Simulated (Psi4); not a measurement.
**RbF (SMILES [F][Rb]): MP3/def2-TZVP (core potential)**

What is the vertical singlet–triplet gap of RbF at MP3/def2-TZVP (core potential)? 

The calculation is run with Psi4 1.11.

4 further runs of the same task are left out: 4 set aside as unsound or not needed.

## Step 1: The system as given

RbF has 2 atoms, charge 0, and is taken as a singlet. SMILES: `[F][Rb]`. Geometry: relaxed at PBE0-D4/def2-TZVP.

Bond lengths: F1–Rb2 2.340 Å.

## Step 2: A single-point energy at MP3/def2-TZVP (core potential)

The input, frb_ase.py:

```python
import numpy as np
from ase.calculators.psi4 import Psi4
from ase import Atoms

mol = Atoms(['F', 'Rb'], positions=[
    [0.000000, 0.000000, -0.070970],
    [0.000000, 0.000000, 2.268560],
])
calc = Psi4(atoms=mol, method='mp3', basis='def2-TZVP', memory='2200MB', num_threads=1, charge=0, multiplicity=1, label='frb')
calc.psi4.set_options({'puream': True, 'e_convergence': 1e-09, 'd_convergence': 1e-08, 'scf_type': 'pk', 'num_frozen_docc': 1, 'mp_type': 'conv'})
mol.calc = calc

print(f'energy: {mol.get_potential_energy():.6f} eV')
```

The run is started by

```console
$ python frb_ase.py
```

frb.dat:

```text
[...]
    !!!  WARNING: ECP capability is in beta. Please check occupations closely.  !!!
[...]
  Running in c1 symmetry.
[...]
  Nuclear repulsion =   18.321352606835564
[...]
  Multiplicity = 1
[...]
  Nalpha       = 9
  Nbeta        = 9
[...]
    Number of basis functions: 64
[...]
   @RHF iter   1:  -123.20989945835396   -1.06287e+00   8.29715e-03 DIIS/ADIIS
[...]
   @RHF iter  10:  -123.31924930816913   -1.66267e-12   2.62508e-09 DIIS
[...]
    Orbital Energies [Eh]
    ---------------------
    Doubly Occupied:
       1A    -26.035364     2A     -1.551121     3A     -1.300359
       4A     -0.788435     5A     -0.788435     6A     -0.777040
       7A     -0.402326     8A     -0.400692     9A     -0.400692
[...]
  @RHF Final Energy:  -123.31924930816913
   => Energetics <=
    Nuclear Repulsion Energy =             18.3213526068355641
    One-Electron Energy =                -218.3922746365823855
    Two-Electron Energy =                  76.7516727215776768
    Total Energy =                       -123.3192493081691339
[...]
 Multipole Moments:
 ------------------------------------------------------------------------------------
     Multipole            Electronic (a.u.)      Nuclear  (a.u.)        Total (a.u.)
 ------------------------------------------------------------------------------------
 L = 1.  Multiply by 2.5417464519 to convert [e a0] to [Debye]
 Dipole X            :         -0.0000000            0.0000000           -0.0000000
 Dipole Y            :         -0.0000000            0.0000000           -0.0000000
 Dipole Z            :         28.9592353          -25.2397745            3.7194608
 Magnitude           :                                                    3.7194608
[...]
	SCS-MP2 Total Energy (a.u.)        :  -123.64807371196322
	SOS-MP2 Total Energy (a.u.)        :  -123.64249324404899
[...]
	SOS-PI-MP2 Total Energy (a.u.)     :  -123.66735816219359
[...]
	MP2 Total Energy (a.u.)            :  -123.65923464779171
[...]
	SCS-MP3 Total Energy (a.u.)        :  -123.64760290219631
[...]
	MP3 Total Energy (a.u.)            :  -123.65735140872405
[...]
```

On the terminal:

```text
energy: -3364.887924 eV
```

Run time: 8.4 s. Hardware: 1 thread of Intel Xeon at 2.50GHz (Skylake/Cascade Lake), shared host; peak memory 0.37 GiB.

## Step 3: The triplet, same level

The input, frb.dat:

```
memory 2200 mb

molecule {
  0 3
  F      0.000000     0.000000    -0.070970
  Rb     0.000000     0.000000     2.268560
  units angstrom
  symmetry c1
  no_reorient
  no_com
}

set basis def2-TZVP
set reference uhf
set puream true
set e_convergence 1e-09
set d_convergence 1e-08
set scf_type pk
set num_frozen_docc 1
set maxiter 100
set mp_type conv

E, wfn = energy('mp3', return_wfn=True)
```

The run is started by

```console
$ psi4 frb.dat frb.out -n 1
```

frb.out:

```text
[...]
    !!!  WARNING: ECP capability is in beta. Please check occupations closely.  !!!
[...]
  Running in c1 symmetry.
[...]
  Nuclear repulsion =   18.321352606835561
[...]
  Multiplicity = 3
[...]
  Nalpha       = 10
  Nbeta        = 8
[...]
    Number of basis functions: 64
[...]
   @UHF iter   1:  -123.13048200752291   -9.83453e-01   3.68956e-03 DIIS/ADIIS
[...]
   @UHF iter  13:  -123.18766863269948   -4.03588e-12   3.88779e-09 DIIS
[...]
   @S^2 Observed:                2.004335114E+00
[...]
    Orbital Energies [Eh]
    ---------------------
    Alpha Occupied:
       1A    -26.471815     2A     -1.747571     3A     -1.587706
       4A     -0.946794     5A     -0.824224     6A     -0.824224
       7A     -0.792419     8A     -0.792243     9A     -0.792243
      10A     -0.133950
    Alpha Virtual:
      11A      0.014197    12A      0.014197    13A      0.019365
      14A      0.036095    15A      0.036526    16A      0.036526
      17A      0.036678    18A      0.036678    19A      0.062300
      20A      0.109906    21A      0.109906    22A      0.113776
      23A      0.120316    24A      0.120316    25A      0.129328
[...]
  @UHF Final Energy:  -123.18766863269948
   => Energetics <=
    Nuclear Repulsion Energy =             18.3213526068355606
    One-Electron Energy =                -214.6077691157965717
    Two-Electron Energy =                  73.0987478762615126
    Total Energy =                       -123.1876686326994843
  UHF NO Occupations:
  HONO-2 :    8  A 1.9986726
  HONO-1 :    9  A 1.0000000
[...]
 Multipole Moments:
 ------------------------------------------------------------------------------------
     Multipole            Electronic (a.u.)      Nuclear  (a.u.)        Total (a.u.)
 ------------------------------------------------------------------------------------
 L = 1.  Multiply by 2.5417464519 to convert [e a0] to [Debye]
 Dipole X            :          0.0000000            0.0000000            0.0000000
 Dipole Y            :         -0.0000001            0.0000000           -0.0000001
 Dipole Z            :        -38.3835249           37.3755891           -1.0079357
 Magnitude           :                                                    1.0079357
[...]
	SCS-MP2 Total Energy (a.u.)        :  -123.45147698919946
	SOS-MP2 Total Energy (a.u.)        :  -123.44805865186655
[...]
	SOS-PI-MP2 Total Energy (a.u.)     :  -123.46808865334093
[...]
	MP2 Total Energy (a.u.)            :  -123.45831366386534
[...]
	SCS-MP3 Total Energy (a.u.)        :  -123.45544616940590
[...]
	MP3 Total Energy (a.u.)            :  -123.47419038469108
[...]
```

Wall time 14 s (1 thread of Intel Xeon at 2.50GHz (Skylake/Cascade Lake), shared host); peak memory 0.37 GiB.

## Step 4: Outcome

At MP3/def2-TZVP (core potential), 1 core orbital frozen:

| quantity | value |
| --- | --- |
| singlet: total energy | -123.65735 Eh |
| singlet: HOMO energy (Hartree–Fock orbitals) | -10.90 eV |
| singlet: LUMO energy (Hartree–Fock orbitals) | -0.15 eV |
| singlet: HOMO–LUMO gap (Hartree–Fock orbitals) | 10.76 eV |
| singlet: correlation energy (1 core orbital frozen) | -338.1 mEh |
| triplet: total energy | -123.47419 Eh |
| triplet: HOMO energy (Hartree–Fock orbitals) (highest over α and β) | -3.64 eV |
| triplet: LUMO energy (Hartree–Fock orbitals) (lowest over α and β) | -0.45 eV |
| triplet: correlation energy (1 core orbital frozen) | -286.5 mEh |
| triplet: ⟨S²⟩ of the reference determinant | 2.004 |
| vertical energy of the triplet above the singlet | 4.984 eV |

**Reading.** At this shape the triplet lies 4.98 eV (115 kcal/mol) above the singlet.
